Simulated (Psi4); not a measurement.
**CHI3 (iodoform): DSD-PBEP86/def2-SVP (core potential, density fitting for correlation)**

Aim: the vertical ionisation energy of CHI3 (iodoform) at DSD-PBEP86/def2-SVP (core potential, density fitting for correlation), from 2 runs. Input form: a QCSchema input.

The results are computed with Psi4 1.11.

2 further runs of the same task are left out: 2 set aside as unsound or not needed.

**1. Starting point**

The species is CHI3 (5 atoms), meant as a singlet with charge 0. As SMILES, `IC(I)I`. The shape is that of a PBE0-D4/def2-TZVP optimisation.

Bond lengths: I1–C2 2.129 Å, C2–I3 2.129 Å, C2–I4 2.129 Å, C2–H5 1.083 Å. Angles: I1–C2–I3 112.7°, I1–C2–I4 112.7°, I3–C2–I4 112.7°, I1–C2–H5 106.0°, I3–C2–H5 106.0°, I4–C2–H5 106.0°.

**2. The energy at DSD-PBEP86/def2-SVP (core potential, density fitting for correlation)**

Contents of chi3.json:

```json
{
 "schema_name": "qcschema_input",
 "schema_version": 1,
 "molecule": {
  "schema_name": "qcschema_molecule",
  "schema_version": 2,
  "symbols": ["I", "C", "I", "I", "H"],
  "geometry": [-1.30428897, 2.60362686, 2.68344889, 0.11772994, 0.15148045, -0.17166272, 2.93716352, -2.36510563, 1.20832868, -2.80458034, -1.74599356, -2.18327618, 1.05393805, 1.35599188, -1.53683867],
  "molecular_charge": 0,
  "molecular_multiplicity": 1,
  "fix_symmetry": "c1"
 },
 "driver": "energy",
 "model": {
  "method": "dsd-pbep86",
  "basis": "def2-SVP"
 },
 "keywords": {
  "puream": true,
  "e_convergence": 1e-09,
  "d_convergence": 1e-08,
  "scf_type": "pk",
  "dft_radial_points": 99,
  "dft_spherical_points": 590,
  "num_frozen_docc": 13
 }
}
```

Launch:

```console
$ psi4 --qcschema chi3.json -n 1 --memory 2200MB
```

stdout:

```text
[...]
    !!!  WARNING: ECP capability is in beta. Please check occupations closely.  !!!
[...]
  Running in c1 symmetry.
[...]
  Nuclear repulsion =  409.762913720683116
[...]
  Multiplicity = 1
[...]
  Nalpha       = 41
  Nbeta        = 41
[...]
    Number of basis functions: 97
[...]
   @RKS iter   1:  -929.72034614110089   -9.22996e+00   5.91444e-03 ADIIS/DIIS
[...]
   @RKS iter  11:  -929.93234763824751   -3.59250e-11   8.75661e-09 DIIS
[...]
    Orbital Energies [Eh]
    ---------------------
    Doubly Occupied:
       1A    -11.007941     2A     -7.446684     3A     -7.446683
       4A     -7.446681     5A     -5.364737     6A     -5.364737
       7A     -5.364732     8A     -5.349093     9A     -5.349089
      10A     -5.349088    11A     -5.349053    12A     -5.349053
      13A     -5.349049    14A     -2.184234    15A     -2.183986
      16A     -2.183985    17A     -2.178147    18A     -2.178147
      19A     -2.178073    20A     -2.178032    21A     -2.178023
      22A     -2.178022    23A     -2.163112    24A     -2.163110
      25A     -2.163109    26A     -2.163102    27A     -2.163101
      28A     -2.163098    29A     -0.978390    30A     -0.844242
      31A     -0.844241    32A     -0.737508    33A     -0.553662
      34A     -0.483723    35A     -0.483721    36A     -0.367719
[...]
  @RKS Final Energy:  -929.93234763824751
   => Energetics <=
    Nuclear Repulsion Energy =            409.7629137206831160
    One-Electron Energy =               -2422.4212081228788520
    Two-Electron Energy =                1103.6659514102761932
    DFT Exchange-Correlation Energy =     -20.9400046463278997
    Empirical Dispersion Energy =           0.0000000000000000
    VV10 Nonlocal Energy =                  0.0000000000000000
    Total Energy =                       -929.9323476382473928
[...]
 Multipole Moments:
 ------------------------------------------------------------------------------------
     Multipole            Electronic (a.u.)      Nuclear  (a.u.)        Total (a.u.)
 ------------------------------------------------------------------------------------
 L = 1.  Multiply by 2.5417464519 to convert [e a0] to [Debye]
 Dipole X            :         -2.8041533            2.9207425            0.1165892
 Dipole Y            :         -3.6078075            3.7577919            0.1499844
 Dipole Z            :          4.0888864           -4.2588626           -0.1699762
 Magnitude           :                                                    0.2549123
[...]
```

The result, in JSON:

```text
{
 "driver": "energy",
 "model": {
  "method": "dsd-pbep86",
  "basis": "def2-SVP"
 },
 "success": true,
 "return_result": -930.1981007271562,
 "properties": {
  "calcinfo_nbasis": 97,
  "calcinfo_nmo": 97,
  "calcinfo_nalpha": 41,
  "calcinfo_nbeta": 41,
  "calcinfo_natom": 5,
  "nuclear_repulsion_energy": 409.7629137206831,
  "return_energy": -930.1981007271562,
  "scf_one_electron_energy": -2422.421208122879,
  "scf_two_electron_energy": 1103.6659514102762,
  "scf_xc_energy": -20.9400046463279,
  "scf_dipole_moment": [0.116589171522536, 0.14998442577725157, -0.1699761768794934],
  "scf_total_energy": -929.9323476382475,
  "scf_iterations": 11
 }
}
```

Run time: 15 s. Hardware: 1 thread of Intel Xeon Platinum 8259CL at 2.50GHz (Skylake/Cascade Lake), shared host; peak memory 0.96 GiB.

**3. The doublet cation**

chi3.json: that of step 2 with these lines changed.

```diff
@@ -8,4 +8,4 @@
   "geometry": [-1.30428897, 2.60362686, 2.68344889, 0.11772994, 0.15148045, -0.17166272, 2.93716352, -2.36510563, 1.20832868, -2.80458034, -1.74599356, -2.18327618, 1.05393805, 1.35599188, -1.53683867],
-  "molecular_charge": 0,
-  "molecular_multiplicity": 1,
+  "molecular_charge": 1,
+  "molecular_multiplicity": 2,
   "fix_symmetry": "c1"
@@ -18,2 +18,3 @@
  "keywords": {
+  "reference": "uks",
   "puream": true,
@@ -24,3 +25,4 @@
   "dft_spherical_points": 590,
-  "num_frozen_docc": 13
+  "num_frozen_docc": 13,
+  "maxiter": 100
  }
```

Launch:

```console
$ psi4 --qcschema chi3.json -n 1 --memory 2200MB
```

stdout:

```text
[...]
    !!!  WARNING: ECP capability is in beta. Please check occupations closely.  !!!
[...]
  Running in c1 symmetry.
[...]
  Nuclear repulsion =  409.762913720683116
[...]
  Multiplicity = 2
[...]
  Nalpha       = 41
  Nbeta        = 40
[...]
    Number of basis functions: 97
[...]
   @UKS iter   1:  -929.45922837529383   -8.96884e+00   4.75861e-03 DIIS/ADIIS
[...]
   @UKS iter  34:  -929.59040429287290    2.67164e-11   8.30932e-09 DIIS
[...]
   @S^2 Observed:                7.586392593E-01
[...]
    Orbital Energies [Eh]
    ---------------------
    Alpha Occupied:
       1A    -11.195030     2A     -7.657924     3A     -7.657904
       4A     -7.657888     5A     -5.572893     6A     -5.572874
       7A     -5.572860     8A     -5.566728     9A     -5.566705
      10A     -5.566687    11A     -5.556381    12A     -5.556362
      13A     -5.556347    14A     -2.394014    15A     -2.393811
      16A     -2.393791    17A     -2.391903    18A     -2.391881
      19A     -2.391782    20A     -2.383588    21A     -2.383545
      22A     -2.383528    23A     -2.376118    24A     -2.376096
      25A     -2.376078    26A     -2.374851    27A     -2.374816
      28A     -2.374797    29A     -1.176008    30A     -1.053202
      31A     -1.053181    32A     -0.933728    33A     -0.742960
      34A     -0.680242    35A     -0.680239    36A     -0.573849
[...]
  @UKS Final Energy:  -929.59040429287290
   => Energetics <=
    Nuclear Repulsion Energy =            409.7629137206831160
    One-Electron Energy =               -2405.6830074644608430
    Two-Electron Energy =                1087.1742743428762878
    DFT Exchange-Correlation Energy =     -20.8445848919714507
    Empirical Dispersion Energy =           0.0000000000000000
    VV10 Nonlocal Energy =                  0.0000000000000000
    Total Energy =                       -929.5904042928727904
[...]
 Multipole Moments:
 ------------------------------------------------------------------------------------
     Multipole            Electronic (a.u.)      Nuclear  (a.u.)        Total (a.u.)
 ------------------------------------------------------------------------------------
 L = 1.  Multiply by 2.5417464519 to convert [e a0] to [Debye]
 Dipole X            :         -2.7929851            2.9207425            0.1277573
 Dipole Y            :         -3.5927652            3.7577919            0.1650268
 Dipole Z            :          4.0723167           -4.2588626           -0.1865459
 Magnitude           :                                                    0.2799199
[...]
```

The result, in JSON:

```text
{
 "driver": "energy",
 "model": {
  "method": "dsd-pbep86",
  "basis": "def2-SVP"
 },
 "success": true,
 "return_result": -929.8604643394282,
 "properties": {
  "calcinfo_nbasis": 97,
  "calcinfo_nmo": 97,
  "calcinfo_nalpha": 41,
  "calcinfo_nbeta": 40,
  "calcinfo_natom": 5,
  "nuclear_repulsion_energy": 409.7629137206831,
  "return_energy": -929.8604643394282,
  "scf_one_electron_energy": -2405.683007464461,
  "scf_two_electron_energy": 1087.1742743428763,
  "scf_xc_energy": -20.84458489197145,
  "scf_dipole_moment": [0.12775733895146235, 0.1650267865732129, -0.18654590707997443],
  "scf_total_energy": -929.5904042928729,
  "scf_iterations": 34
 }
}
```

Run time: 42 s. Hardware: 1 thread of Intel Xeon Platinum 8259CL at 2.50GHz (Skylake/Cascade Lake), shared host; peak memory 0.97 GiB.

**4. Results**

At DSD-PBEP86/def2-SVP (core potential, density fitting for correlation), 13 core orbitals frozen:

```
                                                                quantity          value
                                              singlet CHI3: total energy  -930.19810 Eh
                         singlet CHI3: HOMO energy (SCF part's orbitals)       -8.85 eV
                         singlet CHI3: LUMO energy (SCF part's orbitals)       -0.62 eV
                       singlet CHI3: HOMO–LUMO gap (SCF part's orbitals)        8.23 eV
                                            doublet cation: total energy  -929.86046 Eh
doublet cation: HOMO energy (SCF part's orbitals) (highest over α and β)      -13.61 eV
 doublet cation: LUMO energy (SCF part's orbitals) (lowest over α and β)       -9.76 eV
                                                    doublet cation: ⟨S²⟩          0.759
                      vertical ionisation energy (to the doublet cation)       9.188 eV
```

Removing an electron at fixed nuclei costs 9.19 eV (212 kcal/mol). −ε(HOMO) before ionisation, 8.85 eV, is 0.34 eV below this ionisation energy.
